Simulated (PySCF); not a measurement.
# FH6NSi2: core binding energies at several levels of theory

How much do the core binding energies of FH6NSi2 (`N[SiH2][SiH2]F`) depend on the level of theory, and what does each level cost?

Programs: PySCF 2.14.0, with density-fitted response routines of our own. Each step states its level of theory. These are calculated values for one molecule in the gas phase, unless marked as measured. Atoms are numbered from 0 throughout.

## 1. The starting structure

10 atoms, charge 0, multiplicity 1; geometry from: GFN2-xTB. The atoms were then displaced at random by about 0.01 Å, so the start is not that level's minimum.

Bonds of the start (Å): N0–Si1 1.70, Si1–Si2 2.29, Si2–F3 1.66, N0–H4 1.02, N0–H5 1.04, Si1–H6 1.48, Si1–H7 1.46, Si2–H8 1.48, Si2–H9 1.45.

## 2. Optimising the geometry at PBE0-D3(BJ)/def2-SVP

The job: settings as JSON, then the geometry in Å.

```
{"job": {"xc": "PBE0", "basis": "def2-SVP", "d3": "d3bj", "grid": 1, "shake": 0.01, "kind": "geom"}, "charge": 0, "multiplicity": 1}
N     -1.657930     0.058220    -0.567500
Si    -0.505480    -0.451560     0.570320
Si     1.500270     0.273550    -0.250880
F      2.689320    -0.420920     0.670550
H     -2.631970    -0.236610    -0.474140
H     -1.682180     1.045940    -0.886290
H     -0.737280     0.018230     1.955360
H     -0.673560    -1.896800     0.603850
H      1.827340     1.703730    -0.060650
H      1.921910    -0.114720    -1.581690
```

The run is started by

```
OMP_NUM_THREADS=1 python probes_run.py task.json out
```

The driver reads the jobs from task.json and runs them one after another.

The program printed:

```text
step   0  E = -736.53616857  max force = 0.037900
step   1  E = -736.54593795  max force = 0.007433
step   2  E = -736.54640749  max force = 0.001191
step   3  E = -736.54648074  max force = 0.000808
step   4  E = -736.54655454  max force = 0.001239
step   5  E = -736.54661045  max force = 0.001056
step   6  E = -736.54667787  max force = 0.000946
step   7  E = -736.54673221  max force = 0.000769
step   8  E = -736.54676322  max force = 0.000697
step   9  E = -736.54678922  max force = 0.000563
step  10  E = -736.54681814  max force = 0.000574
step  11  E = -736.54682932  max force = 0.000255
optimisation converged
```

Run time: 30 s. Hardware: 1 thread of Arm Neoverse V2, shared host; peak memory 0.39 GiB.

Along the way:

| step | energy from step 0 (eV) | largest force component (eV/Å) |
| --- | --- | --- |
| 0 | 0.0000 | 1.9489 |
| 1 | -0.2658 | 0.3822 |
| 2 | -0.2786 | 0.0612 |
| 3 | -0.2806 | 0.0415 |
| 4 | -0.2826 | 0.0637 |
| 5 | -0.2841 | 0.0543 |
| 6 | -0.2860 | 0.0486 |
| 7 | -0.2875 | 0.0395 |
| 8 | -0.2883 | 0.0358 |
| 9 | -0.2890 | 0.0290 |
| 10 | -0.2898 | 0.0295 |
| 11 | -0.2901 | 0.0131 |

Close pairs (by a distance rule), those that changed most:

| bond | before (Å) | after (Å) | change (Å) |
| --- | --- | --- | --- |
| Si1–Si2 | 2.285 | 2.344 | +0.059 |
| Si2–H9 | 1.449 | 1.493 | +0.044 |
| N0–Si1 | 1.698 | 1.739 | +0.042 |
| Si1–H7 | 1.455 | 1.494 | +0.039 |
| N0–H5 | 1.038 | 1.014 | -0.024 |
| Si1–H6 | 1.481 | 1.504 | +0.023 |
| Si2–F3 | 1.657 | 1.635 | -0.022 |
| Si2–H8 | 1.479 | 1.497 | +0.017 |

The end geometry stands in the next job.

| at the end point | value |
| --- | --- |
| point group (found at 0.08 Å tolerance) | C1 |
| rotational constants (GHz, main isotopes) | 11.008, 1.988, 1.767 |
| dipole moment (D) | 2.86 |

## 3. Core holes by ΔSCF: SCAN, X2C

The job: settings as JSON, then the geometry in Å.

```
{"job": {"kind": "xps"}, "charge": 0, "multiplicity": 1}
N     -1.662826     0.273623    -0.504408
Si    -0.518279    -0.493820     0.557096
Si     1.581596     0.181481    -0.236881
F      2.772054    -0.267677     0.789627
H     -2.596738    -0.114146    -0.585582
H     -1.699199     1.286654    -0.543149
H     -0.633557    -0.170392     2.021156
H     -0.702926    -1.969963     0.415547
H      1.629755     1.671840    -0.364094
H      1.880918    -0.417665    -1.571394
```

Method: delta-SCF UKS SCAN, pcX-2 on the ionised atom, pcseg-1 elsewhere, spin-free X2C.

The program printed:

```text
ground state, core basis on atom 0 (N), 125 functions
  cycle   1  E = -738.31484970  |g| = 6.62e-01
  cycle   2  E = -738.10766748  |g| = 1.25e+00
  cycle   3  E = -738.39666264  |g| = 6.37e-02
  cycle   4  E = -738.39719779  |g| = 4.37e-02
  cycle   5  E = -738.39752113  |g| = 9.54e-03
  cycle   6  E = -738.39754244  |g| = 2.59e-03
  cycle   7  E = -738.39754674  |g| = 6.72e-04
  cycle   8  E = -738.39754669  |g| = 6.44e-05
  E(ground) = -738.45592427 Eh
hole in N 1s of atom 0
  cycle   1  E = -722.81661768  |g| = 1.86e+00
  cycle   2  E = -722.28798550  |g| = 1.99e+00
  cycle   3  E = -723.47480448  |g| = 3.54e-01
  cycle   4  E = -723.50534418  |g| = 1.77e-01
  cycle   5  E = -723.51502664  |g| = 6.26e-02
  cycle   6  E = -723.51628651  |g| = 9.14e-03
  cycle   7  E = -723.51633861  |g| = 2.16e-03
  cycle   8  E = -723.51633987  |g| = 7.99e-04
  cycle   9  E = -723.51634146  |g| = 2.89e-04
  E(ion) = -723.57375121 Eh   <S^2> = 0.7645   hole on atom = 1.000   binding energy = 404.965 eV
ground state, core basis on atom 1 (Si), 136 functions
  cycle   1  E = -738.47916981  |g| = 2.88e-01
  cycle   2  E = -738.47921996  |g| = 3.97e-02
  cycle   3  E = -738.47913277  |g| = 3.59e-02
  cycle   4  E = -738.47934535  |g| = 1.24e-02
  cycle   5  E = -738.47937807  |g| = 1.37e-03
  cycle   6  E = -738.47938028  |g| = 2.73e-04
  E(ground) = -738.49830701 Eh
hole in Si 1s of atom 1
  cycle   1  E = -669.54463218  |g| = 4.35e+00
  cycle   2  E = -669.70226283  |g| = 2.11e+00
  cycle   3  E = -670.27450091  |g| = 7.59e-01
  cycle   4  E = -670.54740877  |g| = 3.61e-01
  cycle   5  E = -670.59709880  |g| = 1.37e-01
  cycle   6  E = -670.60539301  |g| = 2.25e-02
  cycle   7  E = -670.60554564  |g| = 1.20e-02
  cycle   8  E = -670.60559188  |g| = 6.85e-03
  cycle   9  E = -670.60561006  |g| = 6.49e-04
  cycle  10  E = -670.60561072  |g| = 1.67e-04
  E(ion) = -670.63253219 Eh   <S^2> = 0.7523   hole on atom = 1.000   binding energy = 1846.722 eV
hole in Si 2p of atom 1
  cycle   1  E = -734.20465910  |g| = 1.23e+00
  cycle   2  E = -734.08782957  |g| = 1.09e+00
  cycle   3  E = -734.48583212  |g| = 2.89e-01
  cycle   4  E = -734.52282365  |g| = 1.36e-01
  cycle   5  E = -734.52945297  |g| = 4.28e-02
  cycle   6  E = -734.53041664  |g| = 6.09e-03
  cycle   7  E = -734.53041561  |g| = 6.48e-03
  cycle   8  E = -734.53043170  |g| = 6.16e-04
  cycle   9  E = -734.53043292  |g| = 1.73e-04
  E(ion) = -734.56071722 Eh   <S^2> = 0.7518   hole on atom = 1.002   binding energy = 107.147 eV
  2p3/2 = 106.924 eV   2p1/2 = 107.548 eV
ground state, core basis on atom 2 (Si), 136 functions
  cycle   1  E = -738.48239964  |g| = 2.89e-01
  cycle   2  E = -738.48252410  |g| = 4.38e-02
  cycle   3  E = -738.48247832  |g| = 3.92e-02
  cycle   4  E = -738.48271758  |g| = 1.35e-02
  cycle   5  E = -738.48274786  |g| = 1.30e-03
  cycle   6  E = -738.48274948  |g| = 3.05e-04
  E(ground) = -738.50154037 Eh
hole in Si 1s of atom 2
  cycle   1  E = -669.52649653  |g| = 4.35e+00
  cycle   2  E = -668.02972730  |g| = 2.49e+00
  cycle   3  E = -661.99638309  |g| = 3.72e+00
  cycle   4  E = -669.98682155  |g| = 1.07e+00
  cycle   5  E = -670.38341884  |g| = 7.45e-01
  cycle   6  E = -670.57769712  |g| = 8.16e-02
  cycle   7  E = -670.58055440  |g| = 2.57e-02
  cycle   8  E = -670.58088515  |g| = 1.13e-02
  cycle   9  E = -670.58093269  |g| = 5.69e-03
  cycle  10  E = -670.58095055  |g| = 5.07e-04
  cycle  11  E = -670.58095011  |g| = 1.46e-04
  E(ion) = -670.60892055 Eh   <S^2> = 0.7523   hole on atom = 1.000   binding energy = 1847.452 eV
hole in Si 2p of atom 2
  cycle   1  E = -734.18705429  |g| = 1.23e+00
  cycle   2  E = -732.57758005  |g| = 1.62e+00
  cycle   3  E = -734.09340554  |g| = 8.75e-01
  cycle   4  E = -734.47103646  |g| = 2.06e-01
  cycle   5  E = -734.49527834  |g| = 1.62e-01
  cycle   6  E = -734.50459786  |g| = 6.17e-02
  cycle   7  E = -734.50582555  |g| = 1.36e-02
  cycle   8  E = -734.50591849  |g| = 3.19e-03
  cycle   9  E = -734.50592596  |g| = 7.85e-04
  cycle  10  E = -734.50592605  |g| = 2.47e-04
  E(ion) = -734.53686741 Eh   <S^2> = 0.7515   hole on atom = 1.002   binding energy = 107.884 eV
  2p3/2 = 107.614 eV   2p1/2 = 108.241 eV
ground state, core basis on atom 3 (F), 125 functions
  cycle   1  E = -738.42793869  |g| = 1.22e-01
  cycle   2  E = -738.42745015  |g| = 7.84e-02
  cycle   3  E = -738.42769993  |g| = 6.84e-02
  cycle   4  E = -738.42830748  |g| = 6.17e-03
  cycle   5  E = -738.42831825  |g| = 4.66e-04
  E(ground) = -738.49204586 Eh
hole in F 1s of atom 3
  cycle   1  E = -712.09417350  |g| = 2.58e+00
  cycle   2  E = -710.99144329  |g| = 2.40e+00
  cycle   3  E = -712.47399332  |g| = 9.85e-01
  cycle   4  E = -712.93759942  |g| = 3.49e-01
  cycle   5  E = -712.98420436  |g| = 1.09e-01
  cycle   6  E = -712.99023559  |g| = 2.22e-02
  cycle   7  E = -712.99054267  |g| = 3.43e-03
  cycle   8  E = -712.99055052  |g| = 1.02e-03
  cycle   9  E = -712.99054983  |g| = 3.56e-04
  E(ion) = -713.06108195 Eh   <S^2> = 0.7567   hole on atom = 1.000   binding energy = 692.012 eV
```

It took 20 s on 1 thread of Arm Neoverse V2, shared host; peak memory 0.49 GiB.

The holes in one table. −ε is the ground-state orbital energy:

| hole | stands for | environment | ΔSCF (eV; 2p as the shell's mean) | −ε (eV) | ⟨S²⟩ |
| --- | --- | --- | --- | --- | --- |
| N1s on N0 | N0 | nitrogen bonded to Si, 2 H | 404.96 | 385.8 | 0.765 |
| Si1s on Si1 | Si1 | silicon bonded to N, Si, 2 H | 1846.72 | 1793.6 | 0.752 |
| Si2p on Si1 | Si1 | silicon bonded to N, Si, 2 H | 107.13 | 96.4 | 0.752 |
| Si1s on Si2 | Si2 | silicon bonded to F, Si, 2 H | 1847.45 | 1794.2 | 0.752 |
| Si2p on Si2 | Si2 | silicon bonded to F, Si, 2 H | 107.82 | 96.9 | 0.751 |
| F1s on F3 | F3 | fluorine bonded to Si | 692.01 | 666.2 | 0.757 |

With the spin-orbit splitting: Si1 2p3/2 106.92, 2p1/2 107.55 eV; Si2 2p3/2 107.61, 2p1/2 108.24 eV. The table gives each 2p level as the mean over the whole 2p shell (two parts 2p3/2, one part 2p1/2), which differs a little from the single hole in the log.

## 4. Core-electron binding energies: B3LYP, X2C

Same as in step 3 but for these lines:

```diff
@@ -1,2 +1,2 @@
-{"job": {"kind": "xps"}, "charge": 0, "multiplicity": 1}
+{"job": {"kind": "xps", "xc": "B3LYP"}, "charge": 0, "multiplicity": 1}
 N     -1.662826     0.273623    -0.504408
```

With the program's defaults for keys left out, this is: delta-SCF UKS B3LYP, pcX-2 on the ionised atom, pcseg-1 elsewhere, spin-free X2C.

The program printed:

```text
ground state, core basis on atom 0 (N), 125 functions
  cycle   1  E = -738.41803637  |g| = 6.47e-01
  cycle   2  E = -738.28116969  |g| = 1.09e+00
  cycle   3  E = -738.49733019  |g| = 4.17e-02
  cycle   4  E = -738.49758616  |g| = 2.60e-02
  cycle   5  E = -738.49769769  |g| = 7.74e-03
  cycle   6  E = -738.49770951  |g| = 8.36e-04
  cycle   7  E = -738.49771130  |g| = 2.02e-04
  E(ground) = -738.49719617 Eh
hole in N 1s of atom 0
  cycle   1  E = -722.92685663  |g| = 1.87e+00
  cycle   2  E = -722.51292102  |g| = 1.94e+00
  cycle   3  E = -723.59337045  |g| = 2.76e-01
  cycle   4  E = -723.61639224  |g| = 7.81e-02
  cycle   5  E = -723.61807512  |g| = 3.73e-02
  cycle   6  E = -723.61852743  |g| = 3.64e-03
  cycle   7  E = -723.61853554  |g| = 1.03e-03
  cycle   8  E = -723.61853650  |g| = 3.93e-04
  E(ion) = -723.61800686 Eh   <S^2> = 0.7584   hole on atom = 1.000   binding energy = 404.883 eV
ground state, core basis on atom 1 (Si), 136 functions
  cycle   1  E = -738.55295507  |g| = 1.64e-01
  cycle   2  E = -738.55306451  |g| = 3.56e-02
  cycle   3  E = -738.55312517  |g| = 1.89e-02
  cycle   4  E = -738.55317295  |g| = 3.91e-03
  cycle   5  E = -738.55317743  |g| = 8.52e-04
  cycle   6  E = -738.55317661  |g| = 3.83e-05
  E(ground) = -738.55293613 Eh
hole in Si 1s of atom 1
  cycle   1  E = -669.65661756  |g| = 4.39e+00
  cycle   2  E = -669.99403151  |g| = 2.01e+00
  cycle   3  E = -670.54270039  |g| = 6.16e-01
  cycle   4  E = -670.69783224  |g| = 2.92e-01
  cycle   5  E = -670.73268815  |g| = 9.50e-02
  cycle   6  E = -670.73689828  |g| = 7.05e-03
  cycle   7  E = -670.73692286  |g| = 1.34e-03
  cycle   8  E = -670.73692382  |g| = 5.90e-04
  cycle   9  E = -670.73692381  |g| = 2.76e-04
  E(ion) = -670.73663023 Eh   <S^2> = 0.7518   hole on atom = 1.000   binding energy = 1845.376 eV
hole in Si 2p of atom 1
  cycle   1  E = -734.28696825  |g| = 1.23e+00
  cycle   2  E = -734.28573197  |g| = 9.99e-01
  cycle   3  E = -734.59635974  |g| = 2.04e-01
  cycle   4  E = -734.61297154  |g| = 1.07e-01
  cycle   5  E = -734.61726394  |g| = 2.77e-02
  cycle   6  E = -734.61767641  |g| = 1.22e-03
  cycle   7  E = -734.61767703  |g| = 6.85e-04
  cycle   8  E = -734.61767767  |g| = 4.64e-04
  E(ion) = -734.61736743 Eh   <S^2> = 0.7522   hole on atom = 1.002   binding energy = 107.092 eV
  2p3/2 = 106.900 eV   2p1/2 = 107.519 eV
ground state, core basis on atom 2 (Si), 136 functions
  cycle   1  E = -738.55588505  |g| = 1.66e-01
  cycle   2  E = -738.55603079  |g| = 4.03e-02
  cycle   3  E = -738.55609742  |g| = 2.66e-02
  cycle   4  E = -738.55620067  |g| = 9.69e-03
  cycle   5  E = -738.55621616  |g| = 5.98e-04
  cycle   6  E = -738.55621769  |g| = 5.21e-05
  E(ground) = -738.55592216 Eh
hole in Si 1s of atom 2
  cycle   1  E = -669.63919653  |g| = 4.39e+00
  cycle   2  E = -668.38770508  |g| = 2.43e+00
  cycle   3  E = -667.29034220  |g| = 2.23e+00
  cycle   4  E = -670.53876816  |g| = 6.34e-01
  cycle   5  E = -670.60900995  |g| = 5.55e-01
  cycle   6  E = -670.71170171  |g| = 4.43e-02
  cycle   7  E = -670.71255474  |g| = 3.23e-02
  cycle   8  E = -670.71299434  |g| = 7.26e-03
  cycle   9  E = -670.71302218  |g| = 1.23e-03
  cycle  10  E = -670.71302299  |g| = 3.41e-04
  E(ion) = -670.71272650 Eh   <S^2> = 0.7518   hole on atom = 1.000   binding energy = 1846.107 eV
hole in Si 2p of atom 2
  cycle   1  E = -734.26963142  |g| = 1.22e+00
  cycle   2  E = -733.56247374  |g| = 1.41e+00
  cycle   3  E = -734.40191144  |g| = 6.13e-01
  cycle   4  E = -734.58462076  |g| = 1.11e-01
  cycle   5  E = -734.59085028  |g| = 6.46e-02
  cycle   6  E = -734.59267128  |g| = 2.59e-02
  cycle   7  E = -734.59289776  |g| = 6.37e-03
  cycle   8  E = -734.59291667  |g| = 1.05e-03
  cycle   9  E = -734.59291801  |g| = 3.71e-04
  E(ion) = -734.59263535 Eh   <S^2> = 0.7517   hole on atom = 1.002   binding energy = 107.847 eV
  2p3/2 = 107.581 eV   2p1/2 = 108.204 eV
ground state, core basis on atom 3 (F), 125 functions
  cycle   1  E = -738.53601604  |g| = 8.37e-02
  cycle   2  E = -738.53588423  |g| = 4.72e-02
  cycle   3  E = -738.53599692  |g| = 3.96e-02
  cycle   4  E = -738.53620893  |g| = 3.43e-03
  cycle   5  E = -738.53621490  |g| = 2.12e-04
  E(ground) = -738.53622347 Eh
hole in F 1s of atom 3
  cycle   1  E = -712.21320094  |g| = 2.60e+00
  cycle   2  E = -712.10632995  |g| = 2.15e+00
  cycle   3  E = -713.03860311  |g| = 4.25e-01
  cycle   4  E = -713.04568403  |g| = 3.82e-01
  cycle   5  E = -713.11565210  |g| = 4.15e-02
  cycle   6  E = -713.11640823  |g| = 1.05e-02
  cycle   7  E = -713.11648776  |g| = 1.20e-03
  cycle   8  E = -713.11648907  |g| = 3.47e-04
  E(ion) = -713.11664724 Eh   <S^2> = 0.7545   hole on atom = 1.000   binding energy = 691.702 eV
```

It took 24 s on 1 thread of Arm Neoverse V2, shared host; peak memory 0.51 GiB.

Binding energies by hole, beside the orbital energy of the ground state; the difference holds orbital relaxation and, for a density functional, its self-interaction error:

| hole | stands for | environment | ΔSCF (eV; 2p as the shell's mean) | −ε (eV) | ⟨S²⟩ |
| --- | --- | --- | --- | --- | --- |
| N1s on N0 | N0 | nitrogen bonded to Si, 2 H | 404.88 | 389.6 | 0.758 |
| Si1s on Si1 | Si1 | silicon bonded to N, Si, 2 H | 1845.38 | 1803.1 | 0.752 |
| Si2p on Si1 | Si1 | silicon bonded to N, Si, 2 H | 107.11 | 99.0 | 0.752 |
| Si1s on Si2 | Si2 | silicon bonded to F, Si, 2 H | 1846.11 | 1803.7 | 0.752 |
| Si2p on Si2 | Si2 | silicon bonded to F, Si, 2 H | 107.79 | 99.5 | 0.752 |
| F1s on F3 | F3 | fluorine bonded to Si | 691.70 | 671.6 | 0.755 |

With the spin-orbit splitting: Si1 2p3/2 106.90, 2p1/2 107.52 eV; Si2 2p3/2 107.58, 2p1/2 108.20 eV. The table gives each 2p level as the mean over the whole 2p shell (two parts 2p3/2, one part 2p1/2), which differs a little from the single hole in the log.

## 5. Core-electron binding energies: PBE0, X2C

Same as in step 4 but for these lines:

```diff
@@ -1,2 +1,2 @@
-{"job": {"kind": "xps", "xc": "B3LYP"}, "charge": 0, "multiplicity": 1}
+{"job": {"kind": "xps", "xc": "PBE0"}, "charge": 0, "multiplicity": 1}
 N     -1.662826     0.273623    -0.504408
```

Level: delta-SCF UKS PBE0, pcX-2 on the ionised atom, pcseg-1 elsewhere, spin-free X2C.

The program printed:

```text
ground state, core basis on atom 0 (N), 125 functions
  cycle   1  E = -737.97150508  |g| = 5.84e-01
  cycle   2  E = -737.88960912  |g| = 9.02e-01
  cycle   3  E = -738.03680121  |g| = 3.62e-02
  cycle   4  E = -738.03696977  |g| = 2.25e-02
  cycle   5  E = -738.03705664  |g| = 6.22e-03
  cycle   6  E = -738.03706517  |g| = 6.16e-04
  cycle   7  E = -738.03706520  |g| = 1.71e-04
  E(ground) = -738.03665235 Eh
hole in N 1s of atom 0
  cycle   1  E = -722.48159163  |g| = 1.87e+00
  cycle   2  E = -722.19479117  |g| = 1.83e+00
  cycle   3  E = -723.15329866  |g| = 2.58e-01
  cycle   4  E = -723.17395124  |g| = 6.48e-02
  cycle   5  E = -723.17513253  |g| = 3.12e-02
  cycle   6  E = -723.17545308  |g| = 3.32e-03
  cycle   7  E = -723.17546144  |g| = 1.08e-03
  cycle   8  E = -723.17546339  |g| = 3.83e-04
  E(ion) = -723.17503143 Eh   <S^2> = 0.7603   hole on atom = 1.000   binding energy = 404.405 eV
ground state, core basis on atom 1 (Si), 136 functions
  cycle   1  E = -738.09201226  |g| = 2.08e-01
  cycle   2  E = -738.09206469  |g| = 2.88e-02
  cycle   3  E = -738.09204901  |g| = 2.55e-02
  cycle   4  E = -738.09216087  |g| = 6.18e-03
  cycle   5  E = -738.09217056  |g| = 4.40e-04
  E(ground) = -738.09198521 Eh
hole in Si 1s of atom 1
  cycle   1  E = -669.22597872  |g| = 4.38e+00
  cycle   2  E = -669.67921084  |g| = 1.88e+00
  cycle   3  E = -670.16170012  |g| = 5.36e-01
  cycle   4  E = -670.27901734  |g| = 2.43e-01
  cycle   5  E = -670.30370603  |g| = 7.32e-02
  cycle   6  E = -670.30618890  |g| = 5.33e-03
  cycle   7  E = -670.30620242  |g| = 9.32e-04
  cycle   8  E = -670.30620305  |g| = 2.74e-04
  E(ion) = -670.30598011 Eh   <S^2> = 0.7519   hole on atom = 1.000   binding energy = 1844.551 eV
hole in Si 2p of atom 1
  cycle   1  E = -733.83832957  |g| = 1.22e+00
  cycle   2  E = -733.89019644  |g| = 9.19e-01
  cycle   3  E = -734.15156967  |g| = 1.81e-01
  cycle   4  E = -734.16491763  |g| = 8.99e-02
  cycle   5  E = -734.16798611  |g| = 2.32e-02
  cycle   6  E = -734.16826783  |g| = 1.14e-03
  cycle   7  E = -734.16826937  |g| = 5.16e-04
  cycle   8  E = -734.16826922  |g| = 1.97e-04
  E(ion) = -734.16802899 Eh   <S^2> = 0.7527   hole on atom = 1.002   binding energy = 106.776 eV
  2p3/2 = 106.585 eV   2p1/2 = 107.202 eV
ground state, core basis on atom 2 (Si), 136 functions
  cycle   1  E = -738.09522377  |g| = 2.10e-01
  cycle   2  E = -738.09534085  |g| = 2.92e-02
  cycle   3  E = -738.09536072  |g| = 2.23e-02
  cycle   4  E = -738.09543502  |g| = 6.53e-03
  cycle   5  E = -738.09544146  |g| = 3.54e-04
  E(ground) = -738.09518855 Eh
hole in Si 1s of atom 2
  cycle   1  E = -669.20830618  |g| = 4.38e+00
  cycle   2  E = -668.37298067  |g| = 2.29e+00
  cycle   3  E = -669.24276005  |g| = 1.35e+00
  cycle   4  E = -670.25318491  |g| = 2.27e-01
  cycle   5  E = -670.27026414  |g| = 1.62e-01
  cycle   6  E = -670.28167390  |g| = 4.07e-02
  cycle   7  E = -670.28219750  |g| = 1.45e-02
  cycle   8  E = -670.28227711  |g| = 2.46e-03
  cycle   9  E = -670.28227935  |g| = 5.01e-04
  cycle  10  E = -670.28227950  |g| = 1.44e-04
  E(ion) = -670.28202966 Eh   <S^2> = 0.7519   hole on atom = 1.000   binding energy = 1845.290 eV
hole in Si 2p of atom 2
  cycle   1  E = -733.82080137  |g| = 1.22e+00
  cycle   2  E = -733.72743906  |g| = 1.03e+00
  cycle   3  E = -734.08713593  |g| = 3.37e-01
  cycle   4  E = -734.13908148  |g| = 9.75e-02
  cycle   5  E = -734.14291996  |g| = 2.95e-02
  cycle   6  E = -734.14342581  |g| = 3.18e-03
  cycle   7  E = -734.14343494  |g| = 1.99e-03
  cycle   8  E = -734.14343803  |g| = 9.59e-04
  cycle   9  E = -734.14343791  |g| = 3.05e-04
  E(ion) = -734.14319741 Eh   <S^2> = 0.7521   hole on atom = 1.002   binding energy = 107.539 eV
  2p3/2 = 107.276 eV   2p1/2 = 107.895 eV
ground state, core basis on atom 3 (F), 125 functions
  cycle   1  E = -738.07575716  |g| = 1.10e-01
  cycle   2  E = -738.07565441  |g| = 4.29e-02
  cycle   3  E = -738.07562896  |g| = 4.60e-02
  cycle   4  E = -738.07592209  |g| = 2.32e-03
  cycle   5  E = -738.07592463  |g| = 2.00e-04
  E(ground) = -738.07601680 Eh
hole in F 1s of atom 3
  cycle   1  E = -711.77207858  |g| = 2.60e+00
  cycle   2  E = -711.87245332  |g| = 2.00e+00
  cycle   3  E = -712.65083071  |g| = 2.83e-01
  cycle   4  E = -712.65609666  |g| = 2.21e-01
  cycle   5  E = -712.67908576  |g| = 2.23e-02
  cycle   6  E = -712.67930104  |g| = 5.21e-03
  cycle   7  E = -712.67932264  |g| = 7.87e-04
  cycle   8  E = -712.67932330  |g| = 2.31e-04
  E(ion) = -712.67955336 Eh   <S^2> = 0.7551   hole on atom = 1.000   binding energy = 691.073 eV
```

Run time: 23 s. Hardware: 1 thread of Arm Neoverse V2, shared host; peak memory 0.51 GiB.

The holes in one table. −ε is the ground-state orbital energy:

| hole | stands for | environment | ΔSCF (eV; 2p as the shell's mean) | −ε (eV) | ⟨S²⟩ |
| --- | --- | --- | --- | --- | --- |
| N1s on N0 | N0 | nitrogen bonded to Si, 2 H | 404.41 | 391.4 | 0.760 |
| Si1s on Si1 | Si1 | silicon bonded to N, Si, 2 H | 1844.55 | 1806.9 | 0.752 |
| Si2p on Si1 | Si1 | silicon bonded to N, Si, 2 H | 106.79 | 99.8 | 0.753 |
| Si1s on Si2 | Si2 | silicon bonded to F, Si, 2 H | 1845.29 | 1807.5 | 0.752 |
| Si2p on Si2 | Si2 | silicon bonded to F, Si, 2 H | 107.48 | 100.3 | 0.752 |
| F1s on F3 | F3 | fluorine bonded to Si | 691.07 | 674.0 | 0.755 |

With the spin-orbit splitting: Si1 2p3/2 106.59, 2p1/2 107.20 eV; Si2 2p3/2 107.28, 2p1/2 107.90 eV. The table gives each 2p level as the mean over the whole 2p shell (two parts 2p3/2, one part 2p1/2), which differs a little from the single hole in the log.

(Continued in part 2 of 3.)
